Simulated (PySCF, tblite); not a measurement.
# Si₂H₆S: metal-cation adducts, part 3 of 3

tblite 0.8.0 and PySCF 2.14.0. Atoms count from 0. Earlier steps stand in the parts before.

## Step 18: Metal-cation adducts: wB97X-D3(BJ)/def2-TZVP

This step combines the energies above: geometries from PBE0-D3(BJ)/def2-SVP, zero-point and thermal terms from GFN2-xTB.

Job settings and geometry (Å):

```
{"job": {"kind": "mc", "partners": ["Al+", "Mg2+", "Na+"], "geom": {"xc": "PBE0", "basis": "def2-SVP", "d3": "d3bj", "grid": 1}, "level": {"xc": "wB97X", "basis": "def2-TZVP", "d3": "d3bj"}}, "charge": 0, "multiplicity": 1}
Si     1.626482    -0.197663     0.039917
S     -0.006955    -0.420022    -1.342345
Si    -1.620840     0.172246    -0.049780
H      2.854909    -0.595720    -0.702232
H      1.744339     1.216862     0.504964
H      1.438666    -1.076946     1.232663
H     -1.698194    -0.713563     1.150292
H     -2.863068     0.044888    -0.861427
H     -1.449479     1.583413     0.408476
```

Output (the driver's rows laid out field by field):

```text
metal-cation adducts, wB97X-D3(BJ)/def2-TZVP // PBE0-D3(BJ)/def2-SVP

row 1
  formula                 AlH6SSi2
  charge                  1
  multiplicity            1
  smiles                  [SiH3]S[SiH3].[Al+]
  kept                    yes
  pieces                  1
  point_group             Cs
  partner                 Al+
  start_atom              1
  bound_to                1 S 2.516
  nearest                 1 S 2.516
  parent_bonds_kept       yes
  electronic              130.04
  enthalpy                129.68
  free_energy             104.92
  partner_charge          0.626

row 2
  formula                 H6MgSSi2
  charge                  2
  multiplicity            1
  smiles                  [SiH3]S[SiH3].[Mg+2]
  kept                    yes
  pieces                  1
  point_group             Cs
  partner                 Mg2+
  start_atom              1
  bound_to                1 S 2.344
  nearest                 1 S 2.344
  parent_bonds_kept       yes
  faults                  thermal_terms_from_another_structure
  electronic              480.34
  enthalpy                487.16
  free_energy             464.76
  partner_charge          1.657

row 3
  formula                 H6NaSSi2
  charge                  1
  multiplicity            1
  smiles                  [SiH3]S[SiH3].[Na+]
  kept                    yes
  pieces                  1
  point_group             Cs
  partner                 Na+
  start_atom              1
  bound_to                1 S 2.678
  nearest                 1 S 2.678
  parent_bonds_kept       yes
  electronic              97.54
  enthalpy                97.66
  free_energy             72.49
  partner_charge          0.901
```

Run time: 2.5 min. Hardware: 1 thread of Arm Neoverse V1, shared host.

Some single points behind these values are not shown above.

Energy given off on binding (kJ/mol, gas phase, 298 K for the thermal columns):

| partner | nearest atom | electronic | enthalpy | free energy |
| --- | --- | --- | --- | --- |
| Al+ | S1, 2.52 Å | 130.0 | 129.7 | 104.9 |
| Mg2+ | S1, 2.34 Å | 480.3 | 487.2 | 464.8 |
| Na+ | S1, 2.68 Å | 97.5 | 97.7 | 72.5 |

The driver flags rows whose values are rough: thermal terms taken from another structure (Mg2+).

## Step 19: Single point (Si₂H₆S): r2SCAN-D3(BJ)/6-31G

Geometry: PBE0-D3(BJ)/def2-SVP.

Job settings and geometry (Å):

```
{"job": {"kind": "sp", "xc": "r2SCAN", "basis": "6-31G", "d3": "d3bj", "grid": 3}, "charge": 0, "multiplicity": 1}
Si     1.626482    -0.197663     0.039917
S     -0.006955    -0.420022    -1.342345
Si    -1.620840     0.172246    -0.049780
H      2.854909    -0.595720    -0.702232
H      1.744339     1.216862     0.504964
H      1.438666    -1.076946     1.232663
H     -1.698194    -0.713563     1.150292
H     -2.863068     0.044888    -0.861427
H     -1.449479     1.583413     0.408476
```

Output:

```text
coarse grid: 33976 points
cycle   1  E = -980.5541513830  dE = -3.601e-02  |g| = 2.537e-01  |ddm| = 2.587e+00
cycle   2  E = -980.5237807743  dE =  3.037e-02  |g| = 3.804e-01  |ddm| = 1.147e+00
cycle   3  E = -980.5800651004  dE = -5.628e-02  |g| = 3.213e-02  |ddm| = 7.433e-01
cycle   4  E = -980.5804907577  dE = -4.257e-04  |g| = 9.346e-03  |ddm| = 7.994e-02
cycle   5  E = -980.5805283434  dE = -3.759e-05  |g| = 8.048e-04  |ddm| = 1.743e-02
cycle   6  E = -980.5805286733  dE = -3.299e-07  |g| = 1.549e-04  |ddm| = 2.263e-03
final grid: 116088 points
cycle   7  E = -980.5795653018  dE = -1.493e-07  |g| = 6.255e-04  |ddm| = 3.301e-03
cycle   8  E = -980.5795651979  dE =  1.039e-07  |g| = 7.974e-04  |ddm| = 2.409e-03
cycle   9  E = -980.5795654482  dE = -2.503e-07  |g| = 1.102e-04  |ddm| = 1.523e-03
cycle  10  E = -980.5795654531  dE = -4.961e-09  |g| = 6.669e-06  |ddm| = 2.101e-04
converged SCF energy = -980.5795654531
```

Run time: 4.1 s. Hardware: 1 thread of Arm Neoverse V1, shared host.

## Step 20: Single point (AlH6SSi2+): r2SCAN-D3(BJ)/6-31G

Geometry: PBE0-D3(BJ)/def2-SVP.

Job settings and geometry (Å):

```
{"job": {"kind": "sp", "xc": "r2SCAN", "basis": "6-31G", "d3": "d3bj", "grid": 3}, "charge": 1, "multiplicity": 1}
Si     1.805490    -0.167668     0.099850
S     -0.002478    -0.492331    -1.138961
Si    -1.798671     0.154947    -0.012547
H      2.897307    -0.593490    -0.810866
H      1.829295     1.279898     0.423961
H      1.649607    -1.038581     1.290614
H     -1.891375    -0.739480     1.167242
H     -2.887928    -0.047177    -1.000237
H     -1.569443     1.577873     0.339743
Al    -0.005943    -1.322981    -3.514124
```

Output:

```text
coarse grid: 40328 points
cycle   1  E = -1222.7016042884  dE =  1.614e-01  |g| = 2.265e-01  |ddm| = 2.722e+00
cycle   2  E = -1222.7082667219  dE = -6.662e-03  |g| = 2.116e-01  |ddm| = 8.811e-01
cycle   3  E = -1222.7243442847  dE = -1.608e-02  |g| = 6.286e-02  |ddm| = 3.919e-01
cycle   4  E = -1222.7259533077  dE = -1.609e-03  |g| = 7.501e-03  |ddm| = 1.187e-01
cycle   5  E = -1222.7259756630  dE = -2.236e-05  |g| = 1.946e-03  |ddm| = 1.630e-02
cycle   6  E = -1222.7259779844  dE = -2.321e-06  |g| = 4.417e-04  |ddm| = 6.862e-03
final grid: 135272 points
cycle   7  E = -1222.7245857808  dE = -1.930e-07  |g| = 8.271e-04  |ddm| = 4.397e-03
cycle   8  E = -1222.7245857866  dE = -5.726e-09  |g| = 8.200e-04  |ddm| = 3.388e-03
cycle   9  E = -1222.7245861004  dE = -3.138e-07  |g| = 8.678e-05  |ddm| = 1.695e-03
cycle  10  E = -1222.7245861034  dE = -3.007e-09  |g| = 1.300e-05  |ddm| = 1.601e-04
converged SCF energy = -1222.7245861034
```

It took 6.6 s on 1 thread of Arm Neoverse V1, shared host.

## Step 21: Single point (H6MgSSi2 (+2)): r2SCAN-D3(BJ)/6-31G

Geometry: PBE0-D3(BJ)/def2-SVP.

Job settings and geometry (Å):

```
{"job": {"kind": "sp", "xc": "r2SCAN", "basis": "6-31G", "d3": "d3bj", "grid": 3}, "charge": 2, "multiplicity": 1}
Si     1.874602    -0.191886     0.025682
S      0.025741    -0.062560    -1.349836
Si    -1.839163     0.247278    -0.032226
H      2.925992    -0.558728    -0.951863
H      1.889656     1.201649     0.525393
H      1.526622    -1.246352     1.005939
H     -1.766666    -0.850259     0.959618
H     -2.916274     0.127448    -1.042317
H     -1.543619     1.611160     0.462434
Mg    -0.138913    -1.766965    -2.950436
```

Output:

```text
coarse grid: 40208 points
cycle   1  E = -1179.9186262997  dE =  6.351e-01  |g| = 2.734e-01  |ddm| = 2.812e+00
cycle   2  E = -1179.9209663465  dE = -2.340e-03  |g| = 3.022e-01  |ddm| = 1.288e+00
cycle   3  E = -1179.9560149300  dE = -3.505e-02  |g| = 1.098e-01  |ddm| = 6.879e-01
cycle   4  E = -1179.9611328255  dE = -5.118e-03  |g| = 9.602e-03  |ddm| = 1.910e-01
cycle   5  E = -1179.9611732237  dE = -4.040e-05  |g| = 2.011e-03  |ddm| = 2.152e-02
cycle   6  E = -1179.9611750647  dE = -1.841e-06  |g| = 6.477e-04  |ddm| = 4.601e-03
final grid: 134672 points
cycle   7  E = -1179.9603476155  dE = -9.667e-08  |g| = 8.744e-04  |ddm| = 3.845e-03
cycle   8  E = -1179.9603471548  dE =  4.606e-07  |g| = 1.380e-03  |ddm| = 3.855e-03
cycle   9  E = -1179.9603479413  dE = -7.865e-07  |g| = 1.581e-04  |ddm| = 2.400e-03
cycle  10  E = -1179.9603479519  dE = -1.059e-08  |g| = 1.141e-05  |ddm| = 2.822e-04
cycle  11  E = -1179.9603479519  dE = -5.639e-11  |g| = 2.761e-06  |ddm| = 2.469e-05
converged SCF energy = -1179.9603479519
```

Wall time 7.3 s (1 thread of Arm Neoverse V1, shared host).

## Step 22: Single point (Mg (+2)): r2SCAN-D3(BJ)/6-31G

Geometry: atom.

Job settings and geometry (Å):

```
{"job": {"kind": "sp", "xc": "r2SCAN", "basis": "6-31G", "d3": "d3bj", "grid": 3}, "charge": 2, "multiplicity": 1}
Mg     0.000000     0.000000     0.000000
```

Output:

```text
coarse grid: 6232 points
cycle   1  E = -199.1958360162  dE =  8.190e-01  |g| = 1.180e-01  |ddm| = 1.289e+00
cycle   2  E = -199.1985590626  dE = -2.723e-03  |g| = 1.437e-02  |ddm| = 1.063e-01
cycle   3  E = -199.1985985956  dE = -3.953e-05  |g| = 6.568e-05  |ddm| = 1.215e-02
cycle   4  E = -199.1985985964  dE = -7.952e-10  |g| = 1.841e-07  |ddm| = 5.578e-05
final grid: 18584 points
cycle   5  E = -199.1988085376  dE = -4.819e-09  |g| = 1.811e-05  |ddm| = 1.467e-04
converged SCF energy = -199.1988085376
```

It took 0.13 s on 1 thread of Arm Neoverse V1, shared host.

## Step 23: Single point (H6NaSSi2+): r2SCAN-D3(BJ)/6-31G

Geometry: PBE0-D3(BJ)/def2-SVP.

Job settings and geometry (Å):

```
{"job": {"kind": "sp", "xc": "r2SCAN", "basis": "6-31G", "d3": "d3bj", "grid": 3}, "charge": 1, "multiplicity": 1}
Si     1.722062    -0.016829    -0.003381
S      0.060154    -0.218723    -1.417902
Si    -1.702605     0.209162    -0.186713
H      2.916036    -0.392038    -0.805537
H      1.746634     1.397379     0.446942
H      1.495734    -0.957447     1.127311
H     -1.737197    -0.758960     0.943028
H     -2.843554     0.008659    -1.118633
H     -1.581636     1.610690     0.287325
Na    -0.036900    -2.475973    -2.855187
```

Output:

```text
coarse grid: 40088 points
cycle   1  E = -1142.6439859062  dE =  1.315e-01  |g| = 2.410e-01  |ddm| = 2.625e+00
cycle   2  E = -1142.6352840076  dE =  8.702e-03  |g| = 2.878e-01  |ddm| = 8.304e-01
cycle   3  E = -1142.6658692959  dE = -3.059e-02  |g| = 4.162e-02  |ddm| = 5.101e-01
cycle   4  E = -1142.6665973027  dE = -7.280e-04  |g| = 8.301e-03  |ddm| = 9.285e-02
cycle   5  E = -1142.6666258423  dE = -2.854e-05  |g| = 9.783e-04  |ddm| = 1.536e-02
cycle   6  E = -1142.6666263591  dE = -5.168e-07  |g| = 2.290e-04  |ddm| = 3.019e-03
final grid: 134192 points
cycle   7  E = -1142.6656787097  dE = -1.956e-07  |g| = 5.909e-04  |ddm| = 3.168e-03
cycle   8  E = -1142.6656786808  dE =  2.890e-08  |g| = 6.437e-04  |ddm| = 2.042e-03
cycle   9  E = -1142.6656788453  dE = -1.646e-07  |g| = 1.044e-04  |ddm| = 1.176e-03
cycle  10  E = -1142.6656788496  dE = -4.297e-09  |g| = 6.355e-06  |ddm| = 1.832e-04
converged SCF energy = -1142.6656788496
```

Run time: 6.6 s. Hardware: 1 thread of Arm Neoverse V1, shared host.

## Step 24: Metal-cation adducts: r2SCAN-D3(BJ)/6-31G

This step combines the energies above: geometries from PBE0-D3(BJ)/def2-SVP, zero-point and thermal terms from GFN2-xTB.

Job settings and geometry (Å):

```
{"job": {"kind": "mc", "partners": ["Al+", "Mg2+", "Na+"], "geom": {"xc": "PBE0", "basis": "def2-SVP", "d3": "d3bj", "grid": 1}, "level": {"xc": "r2SCAN", "basis": "6-31G", "d3": "d3bj", "grid": 3}}, "charge": 0, "multiplicity": 1}
Si     1.626482    -0.197663     0.039917
S     -0.006955    -0.420022    -1.342345
Si    -1.620840     0.172246    -0.049780
H      2.854909    -0.595720    -0.702232
H      1.744339     1.216862     0.504964
H      1.438666    -1.076946     1.232663
H     -1.698194    -0.713563     1.150292
H     -2.863068     0.044888    -0.861427
H     -1.449479     1.583413     0.408476
```

Output (the driver's rows laid out field by field):

```text
metal-cation adducts, r2SCAN-D3(BJ)/6-31G // PBE0-D3(BJ)/def2-SVP

row 1
  formula                 AlH6SSi2
  charge                  1
  multiplicity            1
  smiles                  [SiH3]S[SiH3].[Al+]
  kept                    yes
  pieces                  1
  point_group             Cs
  partner                 Al+
  start_atom              1
  bound_to                1 S 2.516
  nearest                 1 S 2.516
  parent_bonds_kept       yes
  electronic              158.85
  enthalpy                158.49
  free_energy             133.73
  partner_charge          0.587

row 2
  formula                 H6MgSSi2
  charge                  2
  multiplicity            1
  smiles                  [SiH3]S[SiH3].[Mg+2]
  kept                    yes
  pieces                  1
  point_group             Cs
  partner                 Mg2+
  start_atom              1
  bound_to                1 S 2.344
  nearest                 1 S 2.344
  parent_bonds_kept       yes
  faults                  thermal_terms_from_another_structure
  electronic              477.77
  enthalpy                484.6
  free_energy             462.2
  partner_charge          1.637

row 3
  formula                 H6NaSSi2
  charge                  1
  multiplicity            1
  smiles                  [SiH3]S[SiH3].[Na+]
  kept                    yes
  pieces                  1
  point_group             Cs
  partner                 Na+
  start_atom              1
  bound_to                1 S 2.678
  nearest                 1 S 2.678
  parent_bonds_kept       yes
  electronic              110.04
  enthalpy                110.16
  free_energy             84.98
  partner_charge          0.904
```

Run time: 25 s. Hardware: 1 thread of Arm Neoverse V1, shared host.

Some single points behind these values are not shown above.

Energy given off on binding (kJ/mol, gas phase, 298 K for the thermal columns):

| partner | nearest atom | electronic | enthalpy | free energy |
| --- | --- | --- | --- | --- |
| Al+ | S1, 2.52 Å | 158.8 | 158.5 | 133.7 |
| Mg2+ | S1, 2.34 Å | 477.8 | 484.6 | 462.2 |
| Na+ | S1, 2.68 Å | 110.0 | 110.2 | 85.0 |

The driver flags rows whose values are rough: thermal terms taken from another structure (Mg2+).

## Step 25: Summary of results

The summary covers parts 1 to 3.

| quantity | value |
| --- | --- |
| strongest single infrared mode (GFN2-xTB) | 760 cm⁻¹, 844 km/mol |
| zero-point energy (GFN2-xTB) | 31.5 kcal/mol |
| point group | C2v |
| rotational constants (main isotopes) | 9.48, 2.77, 2.26 GHz |
| binding enthalpy (−ΔH), Al+ (wB97X-D3(BJ)/def2-TZVP) | 129.7 kJ/mol |
| binding enthalpy (−ΔH), Mg2+ (wB97X-D3(BJ)/def2-TZVP) | 487.2 kJ/mol |
| binding enthalpy (−ΔH), Na+ (wB97X-D3(BJ)/def2-TZVP) | 97.7 kJ/mol |
| binding enthalpy (−ΔH), Al+ (r2SCAN-D3(BJ)/6-31G) | 158.5 kJ/mol |
| binding enthalpy (−ΔH), Mg2+ (r2SCAN-D3(BJ)/6-31G) | 484.6 kJ/mol |

What this shows: No mode is imaginary among the 21: a minimum at this level. GFN2-xTB is a fitted tight-binding method: band positions and strengths are rough. Its intensities can rank the bands wrongly. Over 4 steps the energy fell by 0.130 eV; of the close pairs, Si0–H3 changed most, 1.451 to 1.489 Å (PBE0/def2-SVP). At wB97X-D3(BJ)/def2-TZVP the binding enthalpy (−ΔH) runs from 97.7 kJ/mol (Na+) to 487.2 kJ/mol (Mg2+). The driver flags rows whose values are rough: thermal terms taken from another structure (Mg2+). At r2SCAN-D3(BJ)/6-31G the binding enthalpy (−ΔH) runs from 110.2 kJ/mol (Na+) to 484.6 kJ/mol (Mg2+).
